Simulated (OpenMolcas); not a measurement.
# Tc⁵⁺ among point charges: CASSCF and CASPT2 levels and susceptibility, part 2 of 2

Aim: the splitting of the states of Tc⁵⁺ in the field of 5 point charges, its lowest levels with spin-orbit coupling and its magnetic susceptibility.

OpenMolcas 26.06; ANO-RCC-VDZP, DKH2, active space 2 electrons in 5 orbitals (4d), orbitals: per spin and parity. Surroundings: 5 point charges of -1 e arranged as a trigonal bipyramid (D3h), 1.98 Å from the ion, with the axial distance 2.257 Å. Earlier steps stand in the parts before.

### Step 6. CASPT2: IPEA 0.25, imaginary shift 0.1 (closed shells correlated: 4s 4p)

Input file a.inp:

```
>>> COPY JOB001 $Project.JobIph
&CASPT2
Multistate=10 1 2 3 4 5 6 7 8 9 10
NoMult
Frozen=14
IPEA=0.25
Imaginary=0.1
MaxIter=60
WThr=0.0 0.3 0.05
PrWF=0.5
NoMix
>>> COPY JOB002 $Project.JobIph
&CASPT2
Multistate=15 1 2 3 4 5 6 7 8 9 10 11 12 13 14 15
NoMult
Frozen=14
IPEA=0.25
Imaginary=0.1
MaxIter=60
WThr=0.0 0.3 0.05
PrWF=0.5
NoMix
```

Log:

```text
Orbital specifications:
      -----------------------

      Symmetry species                           1
                                                 a
      Frozen orbitals                           14
      Inactive orbitals                          4
      Active orbitals                            5
      Secondary orbitals                        20
      Deleted orbitals                           0
      Number of basis functions                 43
Type of calculation                        SS-CASPT2
      Fock operator                              state-specific
      IPEA shift                                 0.25
      Real shift                                 0.00
      Imaginary shift                            0.10
      The input orbitals will be transformed to quasi-canonical
Reference energy:       -4283.4401794709
      E2 (Non-variational):      -0.1682751260
      Shift correction:          -0.0000745309
      E2 (Variational):          -0.1683496569
      Total energy:           -4283.6085291278
      Residual norm:              0.0000001307
      Reference weight:           0.96665
      Contributions to the CASPT2 correlation energy
      Active & Virtual Only:         -0.0030703457
      One Inactive Excited:          -0.0628176196
      Two Inactive Excited:          -0.1023871608
Reference energy:       -4283.4346728625
      E2 (Non-variational):      -0.1694463983
      Shift correction:          -0.0000765592
      E2 (Variational):          -0.1695229575
      Total energy:           -4283.6041958200
      Residual norm:              0.0000001500
      Reference weight:           0.96613
      Contributions to the CASPT2 correlation energy
      Active & Virtual Only:         -0.0031615686
      One Inactive Excited:          -0.0634605570
      Two Inactive Excited:          -0.1028242726
::    CASPT2 Root  1     Total energy:  -4283.60852913
::    CASPT2 Root  2     Total energy:  -4283.60419582
::    CASPT2 Root  3     Total energy:  -4283.60419322
::    CASPT2 Root  4     Total energy:  -4283.60335772
::    CASPT2 Root  5     Total energy:  -4283.60335759
::    CASPT2 Root  6     Total energy:  -4283.59080295
::    CASPT2 Root  7     Total energy:  -4283.59131798
::    CASPT2 Root  8     Total energy:  -4283.54776018
::    CASPT2 Root  9     Total energy:  -4283.54776012
::    CASPT2 Root 10     Total energy:  -4283.54284732
Orbital specifications:
      -----------------------

      Symmetry species                           1
                                                 a
      Frozen orbitals                           14
      Inactive orbitals                          4
      Active orbitals                            5
      Secondary orbitals                        20
      Deleted orbitals                           0
      Number of basis functions                 43
Type of calculation                        SS-CASPT2
      Fock operator                              state-specific
      IPEA shift                                 0.25
      Real shift                                 0.00
      Imaginary shift                            0.10
      The input orbitals will be transformed to quasi-canonical
Reference energy:       -4283.3787332625
      E2 (Non-variational):      -0.1781839202
      Shift correction:          -0.0000926855
      E2 (Variational):          -0.1782766057
      Total energy:           -4283.5570098682
      Residual norm:              0.0000002353
      Reference weight:           0.96315
      Contributions to the CASPT2 correlation energy
      Active & Virtual Only:         -0.0083731737
      One Inactive Excited:          -0.0624203089
      Two Inactive Excited:          -0.1073904376
Reference energy:       -4283.3787332612
      E2 (Non-variational):      -0.1782424663
      Shift correction:          -0.0000929162
      E2 (Variational):          -0.1783353825
      Total energy:           -4283.5570686437
      Residual norm:              0.0000002367
      Reference weight:           0.96313
      Contributions to the CASPT2 correlation energy
      Active & Virtual Only:         -0.0083349398
      One Inactive Excited:          -0.0624072240
      Two Inactive Excited:          -0.1075003026
::    CASPT2 Root  1     Total energy:  -4283.55700987
::    CASPT2 Root  2     Total energy:  -4283.55706864
::    CASPT2 Root  3     Total energy:  -4283.55730424
::    CASPT2 Root  4     Total energy:  -4283.55730417
::    CASPT2 Root  5     Total energy:  -4283.55201838
::    CASPT2 Root  6     Total energy:  -4283.52589871
::    CASPT2 Root  7     Total energy:  -4283.52586336
::    CASPT2 Root  8     Total energy:  -4283.52167382
::    CASPT2 Root  9     Total energy:  -4283.52167380
::    CASPT2 Root 10     Total energy:  -4283.52240568
::    CASPT2 Root 11     Total energy:  -4283.52261321
::    CASPT2 Root 12     Total energy:  -4283.51881416
::    CASPT2 Root 13     Total energy:  -4283.51545680
::    CASPT2 Root 14     Total energy:  -4283.51553755
::    CASPT2 Root 15     Total energy:  -4283.41189832
```

Time for this run: 4.5 s (1 thread of AMD EPYC 7R43 (Zen 3), shared host).

SS-CASPT2: lowest energy less the reference's lowest, -0.1683 hartree; reference weights 0.958 to 0.967.

States without spin-orbit coupling:

| state | degeneracy | E (cm-1) | free-ion L (%) |
| --- | --- | --- | --- |
| 3A2 | 1 | 0 | F (99) |
| 3A1 | 1 | 951 | F (100) |
| 3A2 | 1 | 952 | F (100) |
| 3E | 2 | 1135 | F (100) |
| 3E | 2 | 3834 | F (100) |
| 1E | 2 | 11243 | D (100) |
| 1E | 2 | 11301 | D (91) |
| 1A1 | 1 | 12403 | D (94) |
| 3E | 2 | 13337 | P (100) |
| 3A2 | 1 | 14415 | P (99) |
| 1A1 | 1 | 18135 | G (100) |
| 1A2 | 1 | 18143 | G (100) |
| 1E | 2 | 18879 | G (91) |
| 1E | 2 | 19063 | G (100) |
| 1A1 | 1 | 19690 | G (94) |
| 1E | 2 | 20418 | G (100) |
| 1A1 | 1 | 43155 | S (99) |

With spin-orbit coupling:

```
E (cm-1)  Degeneracy  Label  2S+1               g
       0           1     A1     3                
     640           2      E     3  0.00 0.00 2.99
     690           2      E     3  0.00 0.00 2.21
    2480           1     A2     3                
    2640           1     A2     3                
    2640           1     A1     3                
    3080           2      E     3  0.00 0.00 5.55
    3180           2      E     3  0.00 0.00 2.21
    4130           1     A1     3                
    4530           2      E     3  0.00 0.00 9.99
    5400           2      E     3  0.00 0.00 0.82
    6430           2      E     3  0.00 0.00 4.25
    7050           2            3  0.00 0.00 7.89
   12670           2      E     1  0.00 0.00 4.38
   12740           2      E     1  0.00 0.00 2.07
   13450           1     A1     1                
   14280           1     A1     3                
   14690           1     A2     3                
   15130           2      E     3  0.00 0.00 2.61
   16580           2      E     3  0.00 0.00 5.58
   17200           2      E     3  0.00 0.00 3.29
   17540           1     A1     3                
   20160           1     A1     1                
   20170           1     A2     1
```

Powder χT (cm³ K/mol): 0.00 at 2 K, 0.00 at 5 K, 0.00 at 10 K, 0.01 at 20 K, 0.02 at 50 K, 0.04 at 100 K, 0.06 at 150 K, 0.09 at 200 K, 0.12 at 250 K, 0.15 at 300 K.

### Step 7. The methods side by side

A. CASSCF
B. SS-CASPT2, IPEA 0.25, imaginary shift 0.1 (closed shells correlated: 4s 4p)

| method | ground state | first state of that spin (cm-1) | first gap with spin-orbit (cm-1) | χT at 300 K |
| --- | --- | --- | --- | --- |
| A | 3A2 | 3A1 1209 | 606.7 | 0.15 |
| B | 3A2 | 3A1 951.1 | 635.2 | 0.15 |

### Step 8. What came out

This closing draws on all 2 parts.

| quantity | value |
| --- | --- |
| method | SS-CASPT2, IPEA 0.25, imaginary shift 0.1 (closed shells correlated: 4s 4p) |
| spin-free ground state | 3A2, 1-fold in its orbital part |
| first state of the same spin within the active space | 3A1 at 951 cm⁻¹ |
| lowest level | 1-fold A1 |
| next level | 635.2 cm⁻¹ |
| χT at 300 K | 0.15 cm³ K/mol |
| effective moment at 300 K | 1.10 μB |

Cost by method:

| method | time of its own steps | time with the reference |
| --- | --- | --- |
| A. CASSCF | 11 s | 11 s |
| B. SS-CASPT2, IPEA 0.25, imaginary shift 0.1, +4s 4p | 4.5 s | 15 s |

Times are of one thread on a shared host.

**Reading.** The spin-free ground state (3A2) comes to 99 % from free-ion F terms and keeps the highest spin of the shell. χT at 300 K is 0.15, against 1.00 cm³ K/mol for the spin alone, so spin-orbit coupling lowers it. CASPT2 does not keep the components of a term degenerate, and the means are used. The field of point charges can differ much from that of real complexes. Point charges carry no covalency, so the field is a model and not that of real ligands.
